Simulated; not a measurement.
# 6 H2O + 1 Li + 1 Cl in a periodic box: molecular dynamics, part 2 of 2

Aim: see how the packed molecules move, order and perhaps react. The start is relaxed first. Runs: 300 steps of 0.75 fs under a Langevin thermostat at 700 K; 400 steps of 0.5 fs under a Langevin thermostat at 700 K. The molecules were packed at random to 1.116 g/cm³.

DFT PBE+D3(BJ), plane waves, PAW, scalar-relativistic, no spin polarisation.

### 7 Frames from the trajectory

Positions (Å) and forces (eV/Å):

```xyz
20
Lattice="6.073 0.000 0.000 0.000 6.073 0.000 0.000 0.000 6.073" Properties=species:S:1:pos:R:3:forces:R:3 pbc="T T T" time_fs=45.0 T=690 dE=0.9648
O     4.405    2.986    0.186   -1.299    0.201    0.354
H     3.997    3.894    0.053    0.490   -1.401    0.222
H     3.647    2.347    0.384    0.956    0.987   -0.410
O     5.505    0.209    2.062    0.362   -0.337   -1.730
H     5.366    0.909    1.380   -0.365    0.034    0.614
H     5.871   -0.447    1.358   -0.073    0.433    1.216
O     2.667    0.906    1.653    1.942   -0.129    0.220
H     2.075    1.615    1.822   -1.360    0.929    0.068
H     2.149    0.156    1.353   -0.836   -0.499   -0.696
O     5.769    2.686    3.849   -0.063   -1.717   -1.211
H     5.555    2.414    4.771   -0.454    0.171   -0.152
H     5.697    1.819    3.287    0.214    1.526    1.277
O     2.481    1.640    4.415    0.000    1.066    0.163
H     2.784    1.332    3.557    0.488   -0.224   -0.644
H     1.998    0.863    4.722   -0.614   -0.740    0.672
O     3.082    4.400    3.405   -0.715   -0.919    0.583
H     3.785    3.787    3.702    0.416    0.351   -0.463
H     3.427    5.010    2.750    0.624    0.279   -0.179
Li    1.440    3.492    4.207    0.175    0.107   -0.034
Cl    0.935    5.249    5.702    0.111   -0.121    0.129
20
Lattice="6.073 0.000 0.000 0.000 6.073 0.000 0.000 0.000 6.073" Properties=species:S:1:pos:R:3:forces:R:3 pbc="T T T" time_fs=90.0 T=683 dE=1.2527
O     4.396    2.948    0.612    2.346    1.823    0.804
H     4.692    3.828    0.256    0.266   -0.414    0.728
H     3.754    2.752   -0.031   -2.215   -1.243   -1.389
O     5.645    0.261    2.113    0.191   -1.772    2.162
H     5.889    0.684    1.316    0.091    0.886   -1.849
H     6.140   -0.603    2.040   -0.530    0.944    0.055
O     2.808    0.633    1.882   -0.626   -0.033   -0.457
H     1.901    0.802    1.540    0.659   -0.152    0.420
H     3.076   -0.125    1.325    0.019    0.319   -0.056
O     5.651    2.690    4.012    0.619   -1.650   -1.294
H     5.486    2.553    4.954   -0.260    0.018    0.887
H     5.710    1.739    3.641   -0.093    1.434    0.189
O     2.746    1.839    4.820    0.679   -0.223   -1.353
H     3.389    1.520    4.110   -1.196    0.556    0.907
H     2.143    1.084    4.951   -0.103   -0.447    0.171
O     2.933    4.364    3.267    1.630    1.664   -0.118
H     3.851    4.027    3.373   -0.388   -0.580   -0.058
H     3.176    5.340    3.051   -1.285   -1.452    0.251
Li    1.498    3.547    4.266    0.153   -0.146   -0.128
Cl    0.813    5.135    5.660    0.043    0.469    0.128
20
Lattice="6.073 0.000 0.000 0.000 6.073 0.000 0.000 0.000 6.073" Properties=species:S:1:pos:R:3:forces:R:3 pbc="T T T" time_fs=135.0 T=707 dE=0.9633
O     4.523    2.858    0.925   -0.146   -1.156    0.242
H     4.843    3.739    0.763    0.064    1.030   -0.337
H     3.627    2.749    0.554    0.133    0.360   -0.188
O     5.502    0.292    2.120    0.145   -1.287   -0.093
H     5.693   -0.064    1.139    0.310    0.385    2.164
H     5.745   -0.412    2.805   -0.366    0.857   -1.555
O     2.844    0.580    2.079   -1.052    0.117    0.643
H     2.172    0.462    1.361    1.022   -0.170    0.355
H     3.797    0.620    1.847   -0.134   -0.204   -0.442
O     5.537    2.562    4.104   -0.214    0.238    1.254
H     5.134    2.378    4.995    0.403    0.434   -0.297
H     5.387    1.731    3.644    0.374   -0.540   -0.889
O     2.532    1.927    5.159   -0.355    0.789    1.038
H     3.037    1.755    4.370    0.384   -0.634   -0.816
H     2.266    1.077    5.558   -0.341   -0.478   -0.426
O     2.975    4.220    3.533   -1.793    0.156    2.159
H     3.485    3.538    3.125    1.055   -0.053   -1.348
H     2.857    5.087    3.100    0.491   -0.037   -0.992
Li    1.371    3.364    4.607   -0.085    0.308   -0.199
Cl    0.826    5.382    5.832    0.106   -0.115   -0.275
20
Lattice="6.073 0.000 0.000 0.000 6.073 0.000 0.000 0.000 6.073" Properties=species:S:1:pos:R:3:forces:R:3 pbc="T T T" time_fs=180.0 T=701 dE=1.5197
O     4.191    2.786    1.244    1.688    0.331    0.992
H     4.904    3.380    0.941   -0.109    0.029    0.201
H     3.573    2.790    0.539   -1.476   -0.154   -1.582
O     5.415    0.311    2.232    2.840    1.421   -0.552
H     6.420    0.452    2.016   -2.283    0.168   -0.389
H     5.614   -0.435    2.771   -0.364   -1.537    1.382
O     2.575    0.828    2.415   -0.403   -0.146    0.363
H     2.756    0.298    1.631   -0.178   -0.441   -0.462
H     3.230    1.531    2.287    0.436    0.489    0.048
O     5.615    2.606    4.253    0.882    0.597   -2.509
H     5.386    2.233    5.098   -0.255   -1.094    0.436
H     5.706    1.918    3.500   -0.632    0.445    1.774
O     2.252    1.835    5.314    0.445   -0.147   -2.184
H     2.398    1.434    4.385    0.132    0.798    1.549
H     1.643    1.113    5.622   -0.171   -0.188    0.463
O     2.900    4.097    3.452    1.493    2.004   -0.410
H     3.889    4.107    3.361   -0.742   -1.319    0.343
H     2.842    5.077    3.270   -0.863   -0.406    0.168
Li    1.512    3.565    4.562   -0.403   -0.189    0.548
Cl    0.799    5.474    5.824   -0.036   -0.663   -0.179
20
Lattice="6.073 0.000 0.000 0.000 6.073 0.000 0.000 0.000 6.073" Properties=species:S:1:pos:R:3:forces:R:3 pbc="T T T" time_fs=225.0 T=792 dE=1.6558
O     4.172    2.781    1.227    1.194    0.891    0.337
H     4.902    3.496    1.164   -1.602   -1.576   -0.588
H     3.678    2.539    0.396    0.612    0.773    0.043
O     5.459    0.260    2.875    0.424   -0.451   -0.427
H     5.560    0.065    1.896    0.450    0.032    1.439
H     6.112   -0.272    3.426   -0.791    0.360   -0.966
O     2.348    1.035    2.249    1.906    3.213    1.714
H     2.438    0.394    1.597   -0.148   -2.360   -2.228
H     3.148    1.680    1.993   -1.623   -1.232    0.874
O     5.835    2.774    4.074    1.286   -1.675    1.350
H     6.100    2.269    4.911   -0.829    1.083   -0.755
H     5.980    1.973    3.500   -0.565    0.301   -0.599
O     2.350    1.892    5.512   -0.961    0.416    1.602
H     2.581    1.518    4.689    0.816   -0.942   -2.043
H     1.797    1.143    5.898    0.210    0.403   -0.181
O     2.942    4.442    3.290   -1.167    2.578    0.716
H     3.536    3.821    2.842    0.370    0.778   -0.609
H     2.986    5.507    3.057    0.430   -3.471    0.361
Li    1.696    3.656    4.689    0.212   -0.099   -0.727
Cl    0.762    5.210    5.763   -0.225    0.979    0.689
```

Reading of run 1. Against a set 700 K the second half averages 693 K with a spread of 74 K (in equilibrium 20 atoms would scatter by about 128 K, over a far longer run). Over the second half H atoms stand 1.2 Å (root mean square) from where they began, and the farthest move is 2.1 Å.

### 8 Run 2

400 steps of 0.5 fs under a Langevin thermostat at 700 K, starting from the last frame of an earlier run, with new velocities. H is given a mass of 2.014 u.

input.yaml reads:

```yaml
accuracy: low
crystal:
  lattice:
    - [6.073178, 0.0, 0.0]
    - [0.0, 6.073178, 0.0]
    - [0.0, 0.0, 6.073178]
  atoms:
    - { symbol: O, position: [0.68698805, 0.45797502, 0.20196555] }
    - { symbol: H, position: [0.80715404, 0.57571383, 0.19160601] }
    - { symbol: H, position: [0.60556622, 0.41800804, 0.06520546] }
    - { symbol: O, position: [0.8988516, 0.04277128, 0.47343092] }
    - { symbol: H, position: [0.91551369, 0.0106395, 0.3121859] }
    - { symbol: H, position: [1.00633956, -0.04474593, 0.56405006] }
    - { symbol: O, position: [0.38662155, 0.17045524, 0.37030482] }
    - { symbol: H, position: [0.40151426, 0.06496027, 0.26299987] }
    - { symbol: H, position: [0.51830493, 0.2766221, 0.32820577] }
    - { symbol: O, position: [0.96073107, 0.45675954, 0.6707525] }
    - { symbol: H, position: [1.0043477, 0.37367256, 0.80868112] }
    - { symbol: H, position: [0.98466506, 0.32493812, 0.57628289] }
    - { symbol: O, position: [0.38693597, 0.31160633, 0.9076141] }
    - { symbol: H, position: [0.42492826, 0.24996383, 0.77211023] }
    - { symbol: H, position: [0.29584525, 0.18828638, 0.97121452] }
    - { symbol: O, position: [0.48439207, 0.73144556, 0.54169857] }
    - { symbol: H, position: [0.58222884, 0.62908935, 0.46797352] }
    - { symbol: H, position: [0.49159398, 0.90679767, 0.50339206] }
    - { symbol: Li, position: [0.27923239, 0.60191749, 0.77213612] }
    - { symbol: Cl, position: [0.12544498, 0.85785926, 0.94889884] }
basis:
  ecutwfc: 420.0
kpoints:
  mp_grid: { grid: [1, 1, 1] }
hamiltonian:
  xc: pbe
  dispersion: d3bj
scf:
  occupations: { method: fermi_dirac, width: 0.05 }
  lower_state_search: "off"
md:
  timestep: 0.5
  n_steps: 400
  ensemble: nvt_langevin
  temperature: 700.0
  initial_velocities: maxwell_boltzmann
  seed: 202805
  friction: 0.05
  masses: [{ species: H, mass: 2.014 }]
```

Launch:

```
$ dft run input.yaml --threads 1 --pin off --max-ram 3072MiB --backend cpu --events-out ev --progress --plain --runs-dir out
```

The program printed (excerpt; [...] marks lines left out):

```text
Warning: md: disabling space-group detection — thermal motion breaks the input geometry's symmetry, so no spatial operation reduces the k-mesh or symmetrises the density; time reversal is kept, so that k and −k are solved as one point where they differ and the mesh holds both, and exact [...]
Warning: RAYON_NUM_THREADS=1 ignored (pool sized by the plan → 1); use --threads N
[...]
Pseudopotentials: kind: paw
Pseudopotential: O, paw, valence charge 6, recommended cutoff 420 eV (normal), O.paw
Pseudopotential: H, paw, valence charge 1, recommended cutoff 420 eV (normal), H.paw
[...]
md step     3: t =     1.50 fs  T =   729.4 K  F+E_penalty+E_count = -4884.73207701 eV  E_kin = 1.885672 eV  (7 SCF iters)
[...]
md step     6: t =     3.00 fs  T =   826.7 K  F+E_penalty+E_count = -4884.90097146 eV  E_kin = 2.137230 eV  (6 SCF iters)
[...]
md step     9: t =     4.50 fs  T =   780.0 K  F+E_penalty+E_count = -4885.11115962 eV  E_kin = 2.016403 eV  (6 SCF iters)
[...]
md step    12: t =     6.00 fs  T =   763.6 K  F+E_penalty+E_count = -4885.14775224 eV  E_kin = 1.974115 eV  (6 SCF iters)
md step    13: t =     6.50 fs  T =   746.0 K  F+E_penalty+E_count = -4885.10896475 eV  E_kin = 1.928641 eV  (6 SCF iters)
md step    14: t =     7.00 fs  T =   756.3 K  F+E_penalty+E_count = -4885.05843165 eV  E_kin = 1.955169 eV  (6 SCF iters)
```

### 9 The output, continued: dynamics from the last frame of the run before

Output, continued (excerpt; [...] marks lines left out):

```text
md step    15: t =     7.50 fs  T =   717.9 K  F+E_penalty+E_count = -4884.99630980 eV  E_kin = 1.855838 eV  (6 SCF iters)
[...]
md step    31: t =    15.50 fs  T =   673.9 K  F+E_penalty+E_count = -4884.56770643 eV  E_kin = 1.742254 eV  (7 SCF iters)
[...]
md step    47: t =    23.50 fs  T =   802.1 K  F+E_penalty+E_count = -4884.85166283 eV  E_kin = 2.073542 eV  (6 SCF iters)
[...]
  atom   3  H     -1.70096439    -1.26431621    -1.90789942
  atom   4  O      1.41918199    -2.57441318     1.01723168
  atom   5  H     -0.14677875     0.63589123    -0.39773037
  atom   6  H     -1.39489963     1.93039099    -0.64651943
  atom   7  O     -0.56122700    -0.06018211     0.30770185
  atom   8  H      1.39179256    -0.28028424     0.21459495
[...]
--- MD trajectory: 400 steps, t = 0.0 → 200.0 fs ---
  final state: T = 637.8 K   F+E_penalty+E_count = -4885.00541735 eV   E_kin = 1.648826 eV
```

Run time: 6.1 min. Hardware: 1 thread of Arm Neoverse V2, shared host; peak memory 0.4 GiB.

### 10 The trajectory

One step in 29; energies are changes from step 0; msd is the mean square displacement from the start, the centre of mass held:

| time (fs) | T (K) | potential energy change (meV/atom) | msd H (Å²) | msd Cl (Å²) | msd O (Å²) | msd Li (Å²) |
| --- | --- | --- | --- | --- | --- | --- |
| 0.0 | 665 | 0.0 | 0.000 | 0.000 | 0.000 | 0.000 |
| 14.5 | 642 | 0.9 | 0.079 | 0.005 | 0.020 | 0.024 |
| 29.0 | 573 | 15.3 | 0.173 | 0.018 | 0.044 | 0.104 |
| 43.5 | 477 | -22.1 | 0.235 | 0.037 | 0.054 | 0.141 |
| 58.0 | 699 | -31.0 | 0.234 | 0.104 | 0.080 | 0.136 |
| 72.5 | 463 | -13.1 | 0.276 | 0.199 | 0.126 | 0.093 |
| 87.0 | 675 | -32.1 | 0.350 | 0.249 | 0.174 | 0.024 |
| 101.5 | 644 | -28.4 | 0.337 | 0.252 | 0.185 | 0.096 |
| 116.0 | 565 | -18.4 | 0.291 | 0.215 | 0.168 | 0.055 |
| 130.5 | 676 | -19.7 | 0.327 | 0.190 | 0.155 | 0.066 |
| 145.0 | 567 | -28.7 | 0.330 | 0.166 | 0.144 | 0.058 |
| 159.5 | 478 | -25.6 | 0.439 | 0.124 | 0.121 | 0.065 |
| 174.0 | 432 | -21.5 | 0.343 | 0.092 | 0.104 | 0.069 |
| 188.5 | 455 | -21.4 | 0.363 | 0.099 | 0.120 | 0.140 |
| 200.0 | 638 | -19.3 | 0.506 | 0.122 | 0.162 | 0.066 |

time (fs), T (K) and a bar:
```
      0.0        665 ######################
      8.5        697 #########################
     17.5        748 ##############################
     26.0        693 #########################
     35.0        567 #############
     43.5        477 ####
     52.0        557 ############
     61.0        746 ##############################
     69.5        686 ########################
     78.5        654 #####################
     87.0        675 #######################
     95.5        726 ############################
    104.5        511 #######
    113.0        624 ##################
    121.5        502 #######
    130.5        676 #######################
    139.0        702 ##########################
    148.0        647 ####################
    156.5        560 ############
    165.0        621 ##################
    174.0        432 
    182.5        523 #########
    191.5        503 #######
    200.0        638 ####################
```

Pair distribution over the second half of the run:

| r (Å) | g H–H | g O–H | g O–O |
| --- | --- | --- | --- |
| 0.68 | 0.00 | 0.00 | 0.00 |
| 0.84 | 0.00 | 2.90 | 0.00 |
| 1.00 | 0.00 | 15.83 | 0.00 |
| 1.16 | 0.00 | 0.53 | 0.00 |
| 1.32 | 0.09 | 0.00 | 0.00 |
| 1.48 | 2.43 | 0.00 | 0.00 |
| 1.64 | 1.68 | 0.05 | 0.00 |
| 1.80 | 0.16 | 0.16 | 0.00 |
| 1.96 | 0.25 | 0.23 | 0.00 |
| 2.12 | 0.35 | 0.43 | 0.00 |
| 2.28 | 0.69 | 0.50 | 0.00 |
| 2.44 | 0.89 | 0.55 | 0.00 |
| 2.60 | 0.96 | 0.81 | 0.21 |
| 2.76 | 1.52 | 1.16 | 0.57 |
| 2.92 | 1.66 | 1.22 | 2.01 |

First peaks of g(r) (not always the tallest), and, where a minimum follows, the mean number of second-named atoms round a first-named one up to the next minimum:

| pair | peak (Å) | height | minimum (Å) | neighbours |
| --- | --- | --- | --- | --- |
| H–H | 1.56 | 3.0 | 1.88 | 1.0 |
| O–H | 1.00 | 15.8 | 1.24 | 2.0 |

### 11 Frames from the trajectory

Extended XYZ, with forces in eV/Å:

```xyz
20
Lattice="6.073 0.000 0.000 0.000 6.073 0.000 0.000 0.000 6.073" Properties=species:S:1:pos:R:3:forces:R:3 pbc="T T T" time_fs=40.0 T=543 dE=-0.3860
O     4.280    2.947    1.246   -0.911   -0.518    0.305
H     5.026    3.493    1.396    1.748    1.262    1.270
H     4.442    2.881    0.312   -0.728   -0.619   -1.558
O     5.455    0.020    2.801    1.007   -0.898    2.064
H     5.844   -0.427    2.041    0.261    0.029   -0.840
H     5.961   -0.459    3.560   -1.255    0.890   -1.168
O     2.417    0.990    2.453    2.786    0.439    0.379
H     1.979    0.469    1.795   -0.861   -0.763   -1.081
H     3.377    1.044    2.092   -1.873    0.222    0.794
O     5.896    2.785    4.185   -0.500   -0.731   -1.073
H     6.077    2.612    5.102    0.249   -0.077    1.032
H     5.771    1.863    3.833    0.104    0.752   -0.158
O     2.253    1.735    5.371   -1.201   -0.809    1.349
H     2.241    1.323    4.515    0.578   -0.050   -1.780
H     1.603    1.005    5.744    1.108    1.133    0.165
O     2.955    4.511    3.612    0.778   -0.563   -1.605
H     3.436    4.155    2.786   -0.924    0.406    1.567
H     2.755    5.444    3.355    0.104   -0.114    0.095
Li    2.081    3.600    5.005    0.081   -0.199   -0.350
Cl    0.967    5.222    5.982   -0.550    0.205    0.594
20
Lattice="6.073 0.000 0.000 0.000 6.073 0.000 0.000 0.000 6.073" Properties=species:S:1:pos:R:3:forces:R:3 pbc="T T T" time_fs=80.0 T=734 dE=-0.4371
O     4.577    2.922    1.257   -1.665   -1.858    0.778
H     5.156    3.550    0.884    1.224    1.626   -0.913
H     3.958    2.630    0.555    0.467    0.201    0.079
O     5.256   -0.271    2.778    1.843   -0.609    1.070
H     6.009   -0.198    2.074   -1.215   -0.664    1.294
H     5.611   -0.822    3.593   -0.370    1.504   -2.221
O     2.416    1.125    2.445   -2.952   -0.576    2.171
H     1.960    0.874    1.650   -0.371   -0.470   -0.973
H     3.279    1.353    2.272    3.465    0.837   -1.041
O     5.786    2.820    4.316    0.310   -0.530   -0.115
H     6.149    2.399    5.135   -0.623   -0.096   -0.861
H     5.662    2.094    3.636    0.273    0.637    0.949
O     2.432    1.761    5.228   -0.177    0.113   -0.092
H     2.424    1.415    4.319    0.386    0.249   -0.725
H     1.919    1.010    5.608   -0.144   -0.227    0.751
O     2.956    4.644    3.564   -0.075   -2.797    2.775
H     3.879    4.428    3.404    0.197    0.173   -0.634
H     2.674    5.300    2.978   -0.446    2.123   -1.837
Li    2.020    3.623    4.885   -0.217    0.432   -0.175
Cl    0.999    5.356    6.403    0.092   -0.065   -0.279
20
Lattice="6.073 0.000 0.000 0.000 6.073 0.000 0.000 0.000 6.073" Properties=species:S:1:pos:R:3:forces:R:3 pbc="T T T" time_fs=120.0 T=470 dE=-0.2146
O     4.723    2.661    1.220   -0.893   -2.245   -0.059
H     4.939    3.534    0.973    0.666    2.057   -0.645
H     4.283    2.298    0.406    0.067    0.244    0.748
O     5.501   -0.190    2.852   -0.936    0.847   -0.060
H     5.577   -0.535    1.923    0.743   -0.148    0.933
H     5.750   -0.773    3.586    0.092   -0.400   -0.517
O     2.377    1.059    2.494   -0.705    0.825    1.918
H     2.319    0.461    1.774   -0.337   -1.204   -1.911
H     3.272    1.376    2.563    1.252    0.233   -0.900
O     6.033    2.812    4.350   -0.921   -2.539    0.425
H     5.938    1.947    4.921    0.187    2.023   -1.240
H     5.878    2.449    3.442    0.197    0.116    0.369
O     2.593    1.812    5.096    0.885   -0.386   -2.452
H     2.750    1.439    4.129   -0.389    1.036    2.357
H     1.938    1.137    5.317   -0.532   -0.715    1.030
O     2.915    4.453    3.772   -1.304    1.925   -1.363
H     3.723    4.142    3.342    0.083    0.094   -0.165
H     2.561    5.249    3.178    1.170   -1.839    1.549
Li    1.594    3.557    4.766    0.511    0.181    0.458
Cl    0.865    5.409    6.339    0.164   -0.104   -0.474
20
Lattice="6.073 0.000 0.000 0.000 6.073 0.000 0.000 0.000 6.073" Properties=species:S:1:pos:R:3:forces:R:3 pbc="T T T" time_fs=160.0 T=461 dE=-0.4973
O     4.766    2.657    1.213    0.896    0.730    0.133
H     5.328    3.188    0.610    0.329    0.191    0.554
H     4.033    2.542    0.618   -1.274   -0.585   -0.611
O     5.459    0.064    2.853    1.330   -1.620   -0.329
H     6.118   -0.055    2.081   -1.332    0.273    0.821
H     5.756   -0.687    3.455   -0.519    1.223   -0.545
O     2.549    1.128    2.453    1.153   -0.123   -0.235
H     2.360    0.314    1.930   -0.177    0.423    0.243
H     3.527    1.259    2.310   -0.782   -0.269    0.076
O     6.054    2.592    4.171   -2.042   -0.737    0.397
H     5.213    2.052    4.463    2.421    1.193   -0.659
H     5.886    2.691    3.206    0.148   -0.244    0.393
O     2.757    1.830    5.318   -0.304    0.714   -2.000
H     2.500    1.692    4.338    0.598   -0.128    1.205
H     2.060    1.317    5.742   -0.573   -0.947    0.585
O     2.997    4.449    3.816   -0.658    1.074    1.866
H     3.295    4.129    2.976    0.752    0.059   -1.173
H     3.224    5.415    3.955   -0.156   -1.365   -0.752
Li    1.761    3.568    5.074   -0.305    0.341   -0.161
Cl    0.745    5.436    6.124    0.493   -0.204    0.188
20
Lattice="6.073 0.000 0.000 0.000 6.073 0.000 0.000 0.000 6.073" Properties=species:S:1:pos:R:3:forces:R:3 pbc="T T T" time_fs=200.0 T=638 dE=-0.3850
O     4.837    2.900    1.409    2.814    1.934    1.430
H     5.612    3.260    0.885   -1.074   -0.275    0.495
H     4.308    2.468    0.787   -1.701   -1.264   -1.908
O     5.538    0.014    2.839    1.419   -2.574    1.017
H     5.710   -0.478    2.003   -0.147    0.636   -0.398
H     6.075   -0.659    3.429   -1.395    1.930   -0.646
O     2.775    1.135    2.293   -0.561   -0.060    0.308
H     1.913    0.937    1.834    1.392   -0.280    0.215
H     3.568    0.723    1.883   -0.974    0.089    0.043
O     6.430    2.479    4.394   -2.161   -1.816   -0.906
H     6.227    1.605    4.918    0.395    1.780   -1.461
H     5.822    2.431    3.548    1.439   -0.104    2.057
O     2.783    1.732    5.359    0.125   -1.024   -2.382
H     2.895    1.662    4.330    0.006    0.331    1.897
H     2.262    0.877    5.485    0.159    0.795    0.492
O     3.045    4.420    3.937    0.497   -1.972   -1.000
H     3.584    4.421    3.116   -0.158   -0.420    0.313
H     2.970    5.327    4.114   -0.208    2.395    0.473
Li    1.853    3.496    5.074   -0.186   -0.154   -0.044
Cl    0.775    5.408    6.031    0.320    0.055    0.006
```

On run 2: Against a set 700 K the second half averages 581 K with a spread of 90 K (in equilibrium 20 atoms would scatter by about 128 K, over a far longer run). Over the second half H atoms stand 0.6 Å (root mean square) from where they began, and the farthest move is 1.2 Å.

### 12 What came out

This closing draws on all 2 parts.

| quantity | value |
| --- | --- |
| relaxation of the start | 14 moves, 6.408 eV lower |
| run 1: length | 300 steps of 0.75 fs |
| run 1: temperature, first and last step | 665 and 792 K |
| run 1: temperature, second half | mean 693 K, from 496 to 882 K |
| run 1: potential energy, second half | +75 meV/atom from this run's first step |
| run 1: mean square displacement, second half | H 1.4, O 0.394, Cl 0.321, Li 0.047 Å² |
| run 2: length | 400 steps of 0.5 fs |
| run 2: temperature, first and last step | 665 and 638 K |
| run 2: temperature, second half | mean 581 K, from 385 to 912 K |
| run 2: potential energy, second half | -26 meV/atom from this run's first step |
| run 2: mean square displacement, second half | H 0.343, Cl 0.155, O 0.141, Li 0.078 Å² |

Mean temperatures of the second halves: 693 K, 581 K. In the last run: over the second half H atoms stand 0.6 Å (root mean square) from where they began, and the farthest move is 1.2 Å. A run of 200 fs with 20 atoms shows the motion but fixes no equilibrium value. The nuclei move classically, without zero-point motion, which matters most for hydrogen. The settings are cheap ones for dynamics (low accuracy level or one k-point).
